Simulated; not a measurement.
# Si32Ge32Li: the cost of one run

Method: density functional theory, PAW datasets, plane waves.

## 1. The system as built

65 atoms (32 Si, 32 Ge, 1 Li); a = 11.079 Å, b = 11.079 Å, c = 11.079 Å, α = 90.00°, β = 90.00°, γ = 90.00°. All atoms were shaken off their sites by about 0.02 Å along each axis. Defect site 1: (0.500, 0.500, 0.750).

Plan of the steps: (2) PBEsol relaxation at the single k point (¼, ¼, ¼), on 1 × NVIDIA GB200 with 8 threads of Arm Neoverse-V2; (3) HSE06 single point at the single k point (¼, ¼, ¼), on 1 × NVIDIA GB200 with 8 threads of Arm Neoverse-V2; (4) PBEsol band at the single k point (¼, ¼, ¼), on 1 × NVIDIA GB200 with 8 threads of Arm Neoverse-V2; (5) HSE06 single point at the single k point (¼, ¼, ¼), on 1 × NVIDIA GB200 with 8 threads of Arm Neoverse-V2.

## 2. PBEsol relaxation in the fixed cell

File in.yaml:

```yaml
crystal:
  lattice:
    - [11.079496, 0.000000, 0.000000]
    - [0.000000, 11.079496, 0.000000]
    - [0.000000, 0.000000, 11.079496]
  atoms:
    - { symbol: Si, position: [0.999271, 0.996696, 0.997788] }
    - { symbol: Si, position: [0.002692, 0.000992, 0.500060] }
    - { symbol: Si, position: [0.997760, 0.503155, 0.002753] }
    - { symbol: Si, position: [0.001688, 0.500051, 0.501968] }
    - { symbol: Si, position: [0.500658, 0.001969, 0.000959] }
    - { symbol: Si, position: [0.501526, 0.997934, 0.498028] }
    - { symbol: Si, position: [0.498716, 0.502119, 0.999805] }
    - { symbol: Si, position: [0.500481, 0.499035, 0.502160] }
    - { symbol: Si, position: [0.248552, 0.246899, 0.001004] }
    - { symbol: Si, position: [0.249519, 0.248761, 0.499561] }
    - { symbol: Si, position: [0.250062, 0.747812, 0.000480] }
    - { symbol: Si, position: [0.247403, 0.750200, 0.497848] }
    - { symbol: Si, position: [0.752363, 0.251333, 0.002579] }
    - { symbol: Si, position: [0.749753, 0.250392, 0.502550] }
    - { symbol: Si, position: [0.751420, 0.749225, 0.000457] }
    - { symbol: Si, position: [0.751167, 0.748744, 0.499811] }
    - { symbol: Si, position: [0.251298, 0.002933, 0.252463] }
    - { symbol: Si, position: [0.248057, 0.998816, 0.752842] }
    - { symbol: Si, position: [0.248876, 0.501908, 0.250175] }
    - { symbol: Si, position: [0.248870, 0.499560, 0.748101] }
    - { symbol: Si, position: [0.747173, 0.998409, 0.248095] }
    - { symbol: Si, position: [0.751370, 0.000215, 0.747089] }
    - { symbol: Si, position: [0.751009, 0.501007, 0.249213] }
    - { symbol: Si, position: [0.746752, 0.498428, 0.746240] }
    - { symbol: Si, position: [0.000571, 0.249362, 0.248660] }
    - { symbol: Si, position: [0.998986, 0.250822, 0.748005] }
    - { symbol: Si, position: [0.997129, 0.746800, 0.248044] }
    - { symbol: Si, position: [0.002345, 0.748986, 0.746967] }
    - { symbol: Si, position: [0.498722, 0.248910, 0.251021] }
    - { symbol: Si, position: [0.498086, 0.249977, 0.746717] }
    - { symbol: Si, position: [0.500456, 0.749893, 0.249687] }
    - { symbol: Si, position: [0.499712, 0.750900, 0.751523] }
    - { symbol: Ge, position: [0.124877, 0.125132, 0.123600] }
    - { symbol: Ge, position: [0.122817, 0.126639, 0.621657] }
    - { symbol: Ge, position: [0.124883, 0.623992, 0.126669] }
    - { symbol: Ge, position: [0.125204, 0.620624, 0.624630] }
    - { symbol: Ge, position: [0.627606, 0.126514, 0.125198] }
    - { symbol: Ge, position: [0.626918, 0.125125, 0.620983] }
    - { symbol: Ge, position: [0.626284, 0.624901, 0.126848] }
    - { symbol: Ge, position: [0.625093, 0.626089, 0.625099] }
    - { symbol: Ge, position: [0.375791, 0.375013, 0.124496] }
    - { symbol: Ge, position: [0.379058, 0.374318, 0.623586] }
    - { symbol: Ge, position: [0.376406, 0.875430, 0.122091] }
    - { symbol: Ge, position: [0.373579, 0.874878, 0.626402] }
    - { symbol: Ge, position: [0.875541, 0.375255, 0.122999] }
    - { symbol: Ge, position: [0.875598, 0.374741, 0.625670] }
    - { symbol: Ge, position: [0.875047, 0.872980, 0.124964] }
    - { symbol: Ge, position: [0.874135, 0.875463, 0.622598] }
    - { symbol: Ge, position: [0.378106, 0.124891, 0.370602] }
    - { symbol: Ge, position: [0.370629, 0.127371, 0.875910] }
    - { symbol: Ge, position: [0.373030, 0.627388, 0.372606] }
    - { symbol: Ge, position: [0.375045, 0.621697, 0.874718] }
    - { symbol: Ge, position: [0.876536, 0.124480, 0.373951] }
    - { symbol: Ge, position: [0.874214, 0.128323, 0.879642] }
    - { symbol: Ge, position: [0.873831, 0.625631, 0.373090] }
    - { symbol: Ge, position: [0.874919, 0.622995, 0.874588] }
    - { symbol: Ge, position: [0.127672, 0.373299, 0.374429] }
    - { symbol: Ge, position: [0.126398, 0.377396, 0.877625] }
    - { symbol: Ge, position: [0.126853, 0.875914, 0.375904] }
    - { symbol: Ge, position: [0.123100, 0.876881, 0.873541] }
    - { symbol: Ge, position: [0.624408, 0.375182, 0.373489] }
    - { symbol: Ge, position: [0.624871, 0.378636, 0.875782] }
    - { symbol: Ge, position: [0.623418, 0.875836, 0.377747] }
    - { symbol: Ge, position: [0.627210, 0.873984, 0.874926] }
    - { symbol: Li, position: [0.500444, 0.497339, 0.750775] }
  symmetry: { detect: false }
kpoints:
  mp_grid: { grid: [1, 1, 1], shift: [0.25, 0.25, 0.25] }
hamiltonian:
  xc: pbesol
total_charge: 1
scf:
  occupations: { method: fermi_dirac, width: 0.01 }
relax:
  f_tol: 0.03
  max_steps: 80
  escape_saddle: false
  adjacent_minimum: "off"
output:
  forces: true
  eigenvalues: true
  populations: true
  charged_corrections: { epsilon: 14 }
```

Run with:

```
$ dft run in.yaml --threads 8 --pin off --max-ram 118750MiB --runs-dir r --events-out ev --progress --plain --backend cuda --devices 0, --max-vram 170GiB
```

Q: Estimate wall time and peak memory on 1 × NVIDIA GB200 with 8 threads of Arm Neoverse-V2, shared host.

About 3.5 s, with a peak of 2 GiB on the host.
